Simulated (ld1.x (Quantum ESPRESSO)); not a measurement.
**A TM potential for O, from input to tests**

Do these settings give a usable potential? It is generated, then checked for transferability, scattering, ghosts and hardness.

Method: ld1.x (Quantum ESPRESSO) 7.5, PBEsol, scalar-relativistic.

## 1. Settings

Typed settings, in words:

```
element                 : oxygen (O, Z = 8)
type                    : norm-conserving Troullier–Martins (Kleinman–Bylander form)
frozen core             : [He]
valence charge          : 6
reference configuration : 2s2 2p4
partial waves           : 2s (bound): rc 0.65 bohr; 3d channel at -0.15 Ry: rc 1.00 bohr; 2p (bound): rc 0.95 bohr
local potential         : the p channel
core correction         : Bessel-smoothed model core inside 0.65 bohr
```

The outer shells as boxes (Hund's rule for the drawing; the calculation is spin-unpolarised):

```
[He] core
2s [↑↓]
2p [↑↓][↑ ][↑ ]
```

The nodes and maxima of the atom's own shells, from an earlier all-electron run, set the scale for the radii.

All-electron outer shells of the reference configuration (PBEsol, scalar-relativistic, ld1.x):

```tsv
shell	level (eV)	outermost node (bohr)	outermost maximum (bohr)
1s	-512.77	–	0.13
2s	-23.81	0.28	0.87
2p	-8.97	–	0.82
```

## 2. Generation

File O.in:

```
 &input
   title='O', zed=8., rel=1, dft='PBESOL', iswitch=3,
   config='[He] 2s2 2p4 3d-2',
   nld=3, rlderiv=1.10, eminld=-4.0, emaxld=5.0, deld=0.02
 /
 &inputp
   pseudotype=2, tm=.true., lloc=1,
   nlcc=.true., new_core_ps=.true., rcore=0.65,
   file_pseudopw='O.UPF', file_wfcaegen='ae.wfc', file_wfcncgen='nc.wfc', file_beta='beta', file_chi='chi'
 /
3
2S  1  0   2.00   0.00  0.65  0.65  0.0
3D  3  2  -2.00  -0.15  1.00  1.00  0.0
2P  2  1   4.00   0.00  0.95  0.95  0.0
 &test
   configts(1)='2s2 2p4'
 /
```

Run with:

```
$ ld1.x < O.in > O.out
```

What the program wrote to O.out (without the banner and most projector matrices):

```text
     Program LD1 v.7.5
     --------------------------- All-electron run ----------------------------

     O
     scalar relativistic calculation

     atomic number is  8.00
     dft =PBESOL   lsd =0 sic =0 latt =0  beta=0.20 tr2=1.0E-14
     Exchange-correlation= PBESOL
                           (   1   4  10   8   0   0   0)
     mesh =1095 r(mesh) =  99.04343 a.u. xmin = -7.00 dx = 0.01250
     1 Ry =  13.60569312 eV, c = 137.03599908

     n l     nl                  e(Ry)          e(Ha)          e(eV)
     1 0     1S 1( 2.00)       -37.6881       -18.8440      -512.7722
     2 0     2S 1( 2.00)        -1.7499        -0.8749       -23.8085
     2 1     2P 1( 4.00)        -0.6596        -0.3298        -8.9741

     final scf error:  7.2E-15 reached in  21 iterations

     Etot =    -149.497955 Ry,     -74.748978 Ha,   -2034.023303 eV

     Ekin =     149.220136 Ry,      74.610068 Ha,    2030.243383 eV
     Encl =    -355.466522 Ry,    -177.733261 Ha,   -4836.368412 eV
     Eh   =      72.766102 Ry,      36.383051 Ha,     990.033250 eV
     Exc  =     -16.017671 Ry,      -8.008836 Ha,    -217.931523 eV

     normalization and overlap integrals

     s(1S/1S) =  1.000000  <r> =   0.1999  <r2> =    0.0540  r(max) =   0.1298
     s(2S/2S) =  1.000000  <r> =   1.1424  <r2> =    1.5888  r(max) =   0.8677
     s(2P/2P) =  1.000000  <r> =   1.2653  <r2> =    2.1329  r(max) =   0.8151

     ------------------------ End of All-electron run ------------------------

     --------------------- Generating NC pseudopotential ---------------------

      Generating local pot.: lloc=1, matching radius rcloc =   0.9500

      Computing core charge for nlcc:

       r > 0.65 : true rho core
      Core charge pseudized with two Bessel functions
      Integrated core pseudo-charge :   0.28

      Wfc   2S  rcut= 0.651  Using Troullier-Martins method

      Wfc   3D  rcut= 0.996  Using Troullier-Martins method

     ------------------- End of pseudopotential generation -------------------

     [... the all-electron block is printed once more ...]


     Computing logarithmic derivative in   1.09344
     Computing logarithmic derivative in   1.09344
     Computing the partial wave expansion
     R is outside the sphere for l=    0 j= 0.00
       no projector for channel:   1
     R is outside the sphere for l=    2 j= 0.00

     ---------------------- Testing the pseudopotential ----------------------

     O
     scalar relativistic calculation

     atomic number is  8.00   valence charge is  6.00
     dft =PBESOL   lsd =0 sic =0 latt =0  beta=0.20 tr2=1.0E-14
     mesh =1095 r(mesh) =  99.04343 xmin = -7.00 dx = 0.01250

     n l     nl             e AE (Ry)        e PS (Ry)    De AE-PS (Ry)
     1 0     2S   1( 2.00)       -1.74989       -1.74990        0.00001
     2 1     2P   1( 4.00)       -0.65958       -0.65959        0.00001

     eps = 4.5E-15  iter = 19

     Etot =    -149.497955 Ry,     -74.748978 Ha,   -2034.023303 eV
     Etotps =   -31.935124 Ry,     -15.967562 Ha,    -434.499495 eV

     Ekin =      22.683595 Ry,      11.341797 Ha,     308.626031 eV
     Encl =     -78.380053 Ry,     -39.190027 Ha,   -1066.414948 eV
     Ehrt =      27.270717 Ry,      13.635358 Ha,     371.037005 eV
     Ecxc =      -6.971581 Ry,      -3.485790 Ha,     -94.853191 eV
     (Ecc =      -0.381823 Ry,      -0.190911 Ha,      -5.194964 eV)
     Epseu=       3.462198 Ry,       1.731099 Ha,      47.105608 eV

     ---------------------- End of pseudopotential test ----------------------
```

Wall time 1.2 s (1 thread, shared host). This counts the later configuration tests of the new file too.

Partial waves on a coarse radial grid (AE all-electron, PS pseudo):

```
r (bohr)   2p AE   2p PS
   0.050  0.0311  0.0158
   0.100  0.1031  0.0618
   0.150  0.1939  0.1337
   0.200  0.2901  0.2250
   0.250  0.3840  0.3273
   0.300  0.4711  0.4321
   0.350  0.5491  0.5313
   0.400  0.6171  0.6185
   0.450  0.6752  0.6900
   0.500  0.7236  0.7450
   0.550  0.7626  0.7844
   0.600  0.7930  0.8111
   0.650  0.8156  0.8281
   0.700  0.8312  0.8383
   0.750  0.8406  0.8438
   0.800  0.8447  0.8457
   0.850  0.8443  0.8444
   0.900  0.8399  0.8399
   0.950  0.8322  0.8322
   1.000  0.8218  0.8218
   1.050  0.8092  0.8092
   1.100  0.7947  0.7947
   1.150  0.7787  0.7787
   1.200  0.7616  0.7616
   1.250  0.7435  0.7435
   1.300  0.7248  0.7248
```

## 3. Configuration tests

File O.test.in:

```
 &input
   title='O', zed=8., rel=1, dft='PBESOL', iswitch=2,
   config='[He] 2s2 2p4 3d-2'
 /
 &test
   file_pseudo='O.UPF', nconf=8,
   configts(1)='2s2 2p4',
   configts(2)='2s2 2p3',
   configts(3)='2s2 2p2',
   configts(4)='2s2 2p1',
   configts(5)='2s2 2p3.5',
   configts(6)='2s2 2p0',
   configts(7)='2s1 2p4',
   configts(8)='2s2 2p4.3'
 /
```

Run with:

```
$ ld1.x < O.test.in > O.test.out
```

O.test.out, the pseudopotential blocks:

```text
     ---------------------- Testing the pseudopotential ----------------------

     O
     scalar relativistic calculation

     atomic number is  8.00   valence charge is  6.00
     dft =PBESOL   lsd =0 sic =0 latt =0  beta=0.20 tr2=1.0E-14
     mesh =1095 r(mesh) =  99.04343 xmin = -7.00 dx = 0.01250

     n l     nl             e AE (Ry)        e PS (Ry)    De AE-PS (Ry)
     1 0     2S   1( 2.00)       -1.74989       -1.74990        0.00001
     2 1     2P   1( 4.00)       -0.65958       -0.65959        0.00001

     eps = 4.3E-15  iter = 19

     Etot =    -149.497955 Ry,     -74.748978 Ha,   -2034.023303 eV
     Etotps =   -31.935124 Ry,     -15.967562 Ha,    -434.499495 eV

     Ekin =      22.683595 Ry,      11.341797 Ha,     308.626031 eV
     Encl =     -78.380053 Ry,     -39.190026 Ha,   -1066.414948 eV
     Ehrt =      27.270717 Ry,      13.635358 Ha,     371.037005 eV
     Ecxc =      -6.971581 Ry,      -3.485790 Ha,     -94.853191 eV
     (Ecc =      -0.381823 Ry,      -0.190911 Ha,      -5.194964 eV)
     Epseu=       3.462198 Ry,       1.731099 Ha,      47.105608 eV

     ---------------------- End of pseudopotential test ----------------------

     ---------------------- Testing the pseudopotential ----------------------

     O
     scalar relativistic calculation

     atomic number is  8.00   valence charge is  6.00
     dft =PBESOL   lsd =0 sic =0 latt =0  beta=0.20 tr2=1.0E-14
     mesh =1095 r(mesh) =  99.04343 xmin = -7.00 dx = 0.01250

     n l     nl             e AE (Ry)        e PS (Ry)    De AE-PS (Ry)
     1 0     2S   1( 2.00)       -2.90197       -2.90232        0.00034
     2 1     2P   1( 3.00)       -1.79058       -1.79053       -0.00005

     eps = 3.9E-15  iter = 10

     Etot =    -148.295550 Ry,     -74.147775 Ha,   -2017.663744 eV
     Etotps =   -30.732627 Ry,     -15.366313 Ha,    -418.138691 eV
     dEtot_ae =       1.202405 Ry
     dEtot_ps =       1.202497 Ry,   Delta E=      -0.000091 Ry

     Ekin =      20.665808 Ry,      10.332904 Ha,     281.172639 eV
     Encl =     -69.905109 Ry,     -34.952554 Ha,    -951.107455 eV
     Ehrt =      20.756847 Ry,      10.378424 Ha,     282.411292 eV
     Ecxc =      -6.076783 Ry,      -3.038391 Ha,     -82.678840 eV
     (Ecc =      -0.381823 Ry,      -0.190911 Ha,      -5.194964 eV)
     Epseu=       3.826609 Ry,       1.913305 Ha,      52.063673 eV

     ---------------------- End of pseudopotential test ----------------------

     ---------------------- Testing the pseudopotential ----------------------

     O
     scalar relativistic calculation

     atomic number is  8.00   valence charge is  6.00
     dft =PBESOL   lsd =0 sic =0 latt =0  beta=0.20 tr2=1.0E-14
     mesh =1095 r(mesh) =  99.04343 xmin = -7.00 dx = 0.01250

     n l     nl             e AE (Ry)        e PS (Ry)    De AE-PS (Ry)
     1 0     2S   1( 2.00)       -4.27257       -4.27247       -0.00010
     2 1     2P   1( 2.00)       -3.16857       -3.16664       -0.00193

     eps = 9.3E-15  iter = 10

     Etot =    -145.834981 Ry,     -72.917491 Ha,   -1984.186004 eV
     Etotps =   -28.272683 Ry,     -14.136342 Ha,    -384.669449 eV
     dEtot_ae =       3.662974 Ry
     dEtot_ps =       3.662441 Ry,   Delta E=       0.000533 Ry

     Ekin =      17.103826 Ry,       8.551913 Ha,     232.709414 eV
     Encl =     -59.000172 Ry,     -29.500086 Ha,    -802.738235 eV
     Ehrt =      14.266499 Ry,       7.133250 Ha,     194.105608 eV
     Ecxc =      -4.975966 Ry,      -2.487983 Ha,     -67.701471 eV
     (Ecc =      -0.381823 Ry,      -0.190911 Ha,      -5.194964 eV)
     Epseu=       4.333130 Ry,       2.166565 Ha,      58.955235 eV

     ---------------------- End of pseudopotential test ----------------------

     ---------------------- Testing the pseudopotential ----------------------

     O
     scalar relativistic calculation

     atomic number is  8.00   valence charge is  6.00
     dft =PBESOL   lsd =0 sic =0 latt =0  beta=0.20 tr2=1.0E-14
     mesh =1095 r(mesh) =  99.04343 xmin = -7.00 dx = 0.01250

     n l     nl             e AE (Ry)        e PS (Ry)    De AE-PS (Ry)
     1 0     2S   1( 2.00)       -5.82339       -5.81983       -0.00356
     2 1     2P   1( 1.00)       -4.75965       -4.74978       -0.00987  !

     eps = 2.2E-15  iter = 11

     Etot =    -141.887600 Ry,     -70.943800 Ha,   -1930.479141 eV
     Etotps =   -24.330283 Ry,     -12.165142 Ha,    -331.030369 eV
     dEtot_ae =       7.610356 Ry
     dEtot_ps =       7.604840 Ry,   Delta E=       0.005515 Ry

     Ekin =      11.866454 Ry,       5.933227 Ha,     161.451333 eV
     Encl =     -45.873119 Ry,     -22.936559 Ha,    -624.135579 eV
     Ehrt =       8.455163 Ry,       4.227581 Ha,     115.038350 eV
     Ecxc =      -3.741150 Ry,      -1.870575 Ha,     -50.900941 eV
     (Ecc =      -0.381823 Ry,      -0.190911 Ha,      -5.194964 eV)
     Epseu=       4.962369 Ry,       2.481184 Ha,      67.516468 eV

     ---------------------- End of pseudopotential test ----------------------

     ---------------------- Testing the pseudopotential ----------------------

     O
     scalar relativistic calculation

     atomic number is  8.00   valence charge is  6.00
     dft =PBESOL   lsd =0 sic =0 latt =0  beta=0.20 tr2=1.0E-14
     mesh =1095 r(mesh) =  99.04343 xmin = -7.00 dx = 0.01250

     n l     nl             e AE (Ry)        e PS (Ry)    De AE-PS (Ry)
     1 0     2S   1( 2.00)       -2.29511       -2.29531        0.00019
     2 1     2P   1( 3.50)       -1.19118       -1.19124        0.00006

     eps = 1.5E-15  iter = 14

     Etot =    -149.038299 Ry,     -74.519149 Ha,   -2027.769359 eV
     Etotps =   -31.475421 Ry,     -15.737711 Ha,    -428.244925 eV
     dEtot_ae =       0.459656 Ry
     dEtot_ps =       0.459702 Ry,   Delta E=      -0.000046 Ry

     Ekin =      21.858703 Ry,      10.929351 Ha,     297.402803 eV
     Encl =     -74.465086 Ry,     -37.232543 Ha,   -1013.149114 eV
     Ehrt =      24.061257 Ry,      12.030628 Ha,     327.370078 eV
     Ecxc =      -6.555108 Ry,      -3.277554 Ha,     -89.186781 eV
     (Ecc =      -0.381823 Ry,      -0.190911 Ha,      -5.194964 eV)
     Epseu=       3.624813 Ry,       1.812406 Ha,      49.318088 eV

     ---------------------- End of pseudopotential test ----------------------

     ---------------------- Testing the pseudopotential ----------------------

     O
     scalar relativistic calculation

     atomic number is  8.00   valence charge is  6.00
     dft =PBESOL   lsd =0 sic =0 latt =0  beta=0.20 tr2=1.0E-14
     mesh =1095 r(mesh) =  99.04343 xmin = -7.00 dx = 0.01250

     n l     nl             e AE (Ry)        e PS (Ry)    De AE-PS (Ry)
     1 0     2S   1( 2.00)       -7.52500       -7.50934       -0.01566  !
     2 1     2P   1( 0.00)       -6.53515       -6.50016       -0.03499  !

     eps = 1.9E-15  iter =  9

     Etot =    -136.254310 Ry,     -68.127155 Ha,   -1853.834330 eV
     Etotps =   -18.716955 Ry,      -9.358477 Ha,    -254.657144 eV
     dEtot_ae =      13.243645 Ry
     dEtot_ps =      13.218169 Ry,   Delta E=       0.025476 Ry

     Ekin =       4.877646 Ry,       2.438823 Ha,      66.363753 eV
     Encl =     -30.691925 Ry,     -15.345963 Ha,    -417.584915 eV
     Ehrt =       3.853498 Ry,       1.926749 Ha,      52.429514 eV
     Ecxc =      -2.448960 Ry,      -1.224480 Ha,     -33.319794 eV
     (Ecc =      -0.381823 Ry,      -0.190911 Ha,      -5.194964 eV)
     Epseu=       5.692786 Ry,       2.846393 Ha,      77.454298 eV

     ---------------------- End of pseudopotential test ----------------------

     ---------------------- Testing the pseudopotential ----------------------

     O
     scalar relativistic calculation

     atomic number is  8.00   valence charge is  6.00
     dft =PBESOL   lsd =0 sic =0 latt =0  beta=0.20 tr2=1.0E-14
     mesh =1095 r(mesh) =  99.04343 xmin = -7.00 dx = 0.01250

     n l     nl             e AE (Ry)        e PS (Ry)    De AE-PS (Ry)
     1 0     2S   1( 1.00)       -2.91279       -2.91241       -0.00038
     2 1     2P   1( 4.00)       -1.79903       -1.79950        0.00047

     eps = 8.8E-15  iter = 11

     Etot =    -147.182954 Ry,     -73.591477 Ha,   -2002.526110 eV
     Etotps =   -29.620266 Ry,     -14.810133 Ha,    -403.004251 eV
     dEtot_ae =       2.315001 Ry
     dEtot_ps =       2.314858 Ry,   Delta E=       0.000143 Ry

     Ekin =      24.429064 Ry,      12.214532 Ha,     332.374342 eV
     Encl =     -70.580619 Ry,     -35.290309 Ha,    -960.298239 eV
     Ehrt =      20.698206 Ry,      10.349103 Ha,     281.613443 eV
     Ecxc =      -6.067612 Ry,      -3.033806 Ha,     -82.554067 eV
     (Ecc =      -0.381823 Ry,      -0.190911 Ha,      -5.194964 eV)
     Epseu=       1.900695 Ry,       0.950347 Ha,      25.860271 eV

     ---------------------- End of pseudopotential test ----------------------

     ---------------------- Testing the pseudopotential ----------------------

     O
     scalar relativistic calculation

     atomic number is  8.00   valence charge is  6.00
     dft =PBESOL   lsd =0 sic =0 latt =0  beta=0.20 tr2=1.0E-14
     mesh =1095 r(mesh) =  99.04343 xmin = -7.00 dx = 0.01250

     n l     nl             e AE (Ry)        e PS (Ry)    De AE-PS (Ry)
     1 0     2S   1( 2.00)       -1.45769       -1.45761       -0.00008
     2 1     2P   1( 4.30)       -0.37777       -0.37775       -0.00002

     eps = 8.0E-15  iter = 18

     Etot =    -149.652787 Ry,     -74.826394 Ha,   -2036.129901 eV
     Etotps =   -32.089965 Ry,     -16.044983 Ha,    -436.606219 eV
     dEtot_ae =      -0.154832 Ry
     dEtot_ps =      -0.154841 Ry,   Delta E=       0.000009 Ry

     Ekin =      23.009081 Ry,      11.504540 Ha,     313.054489 eV
     Encl =     -80.390168 Ry,     -40.195084 Ha,   -1093.763960 eV
     Ehrt =      29.090539 Ry,      14.545270 Ha,     395.796953 eV
     Ecxc =      -7.185534 Ry,      -3.592767 Ha,     -97.764167 eV
     (Ecc =      -0.381823 Ry,      -0.190911 Ha,      -5.194964 eV)
     Epseu=       3.386117 Ry,       1.693058 Ha,      46.070466 eV

     ---------------------- End of pseudopotential test ----------------------
```

Energies count from the reference configuration 2s2 2p4; the error is all-electron less pseudo.

```tsv
valence configuration	charge	ΔE all-electron (eV)	error AE − PS (meV)
2s2 2p3	+1	16.360	-1.2
2s2 2p2	+2	49.837	+7.3
2s2 2p1	+3	103.544	+75
2s2 2p3.5	+0.5	6.254	-0.6
2s2 2p0	+4	180.189	+347
2s1 2p4	+1	31.497	+1.9
2s2 2p4.3	-0.3	-2.107	+0.1
```

## 4. Logarithmic derivatives

Taken from the files of the generation run. The phase is arctan(r·u′/u) with u = r·R, unwrapped, with energies in Ry. A pole is an energy at which the radial function vanishes at the test radius. The pseudo phase is shifted by a multiple of π to meet the all-electron one at the reference energy. Levels narrower than the energy grid can be missing from the poles. The last column is the largest difference on the grid between −1 and +1 Ry.

```tsv
channel	radius (bohr)	reference (Ry)	poles AE	poles PS	window around the reference with phases within 0.05 rad (Ry)	largest difference near zero (rad)
s	1.09	-1.75	4.91	4.79	the whole range	0.001
p	1.09	-0.66	4.08	4.18	the whole range	0.002
d	1.09	-0.15	none	none	the whole range	0.000
```

Phases (rad) along the scan:

```csv
E (Ry),p AE,p PS,s AE,s PS
-4.00,0.960,0.961,0.620,0.619
-3.52,0.891,0.893,0.455,0.454
-3.04,0.801,0.803,0.241,0.240
-2.56,0.678,0.679,-0.022,-0.023
-2.08,0.505,0.507,-0.309,-0.309
-1.60,0.265,0.265,-0.576,-0.576
-1.12,-0.051,-0.051,-0.797,-0.797
-0.64,-0.401,-0.401,-0.967,-0.968
-0.16,-0.713,-0.713,-1.096,-1.097
0.32,-0.950,-0.949,-1.195,-1.196
0.80,-1.120,-1.119,-1.271,-1.273
1.28,-1.243,-1.240,-1.332,-1.334
1.76,-1.334,-1.331,-1.382,-1.384
2.24,-1.403,-1.400,-1.423,-1.426
2.72,-1.459,-1.455,-1.458,-1.461
3.20,-1.504,-1.499,-1.488,-1.492
3.68,-1.543,-1.537,-1.515,-1.519
4.16,-1.576,-1.570,-1.538,-1.543
4.64,-1.605,-1.598,-1.560,-1.565
```

## 5. Cutoff and ghost test in a Bessel basis

A separate test, outside the generator: the pseudo-atom's Hamiltonian at the reference potential is diagonalised in spherical Bessel functions j_l(qr) that vanish at 20 bohr, with q² up to the cutoff.

All-electron valence levels (Ry): 2s -1.7499, 2p -0.6596. The lowest levels of each channel (Ry) by cutoff; the last column sums, over occupied levels, occupation times the distance from the level at 400 Ry. A positive value at high cutoff is not a bound level.

```
cutoff (Ry)     s #1    d #1     p #1    f #1  Σ f·Δε (mRy)
          8  -1.5809  0.0794  -0.0496  0.1207        2778.0
         25  -1.6292  0.0794  -0.3150  0.1207        1619.5
         50  -1.7255  0.0794  -0.5398  0.1207         527.9
        100  -1.7421  0.0794  -0.6545  0.1207          35.6
        160  -1.7472  0.0794  -0.6593  0.1207           6.5
        180  -1.7485  0.0794  -0.6593  0.1207           3.8
        300  -1.7494  0.0794  -0.6596  0.1207           0.8
        400  -1.7498  0.0794  -0.6596  0.1207           0.0
```

The sum stays within 10 mRy from 160 Ry and within 1 mRy from 300 Ry. The sum leaves out empty levels, which can need more. Ghost test: no level below the all-electron spectrum of its channel (s, d, p, f tested).

## 6. Results

| quantity | value |
| --- | --- |
| cutoffs for 10 and 1 mRy, occupied levels | 160 Ry and 300 Ry |
| bound ghosts | none found |
| largest test error (AE − PS) | +347 meV, for 2s2 2p0 |
| largest phase difference near zero energy, channels read | 0.002 rad |

What this shows: The worst unpolarised test, 2s2 2p0, is off by 347 meV on 180.2 eV; by total energies transferability rates as fair for so large an energy. That test lies far up in energy; among those under 40 eV, nearer to bonding, the largest error is 1.9 meV. The potential is very hard: the looser tolerance needs 160 Ry. The slowest occupied level is 2s: taken alone it needs 200 Ry to come within 1 mRy, against 140 Ry for 2p. No bound ghost shows below the valence levels. Near zero energy the phases of the channels with partial waves agree within 0.002 rad.
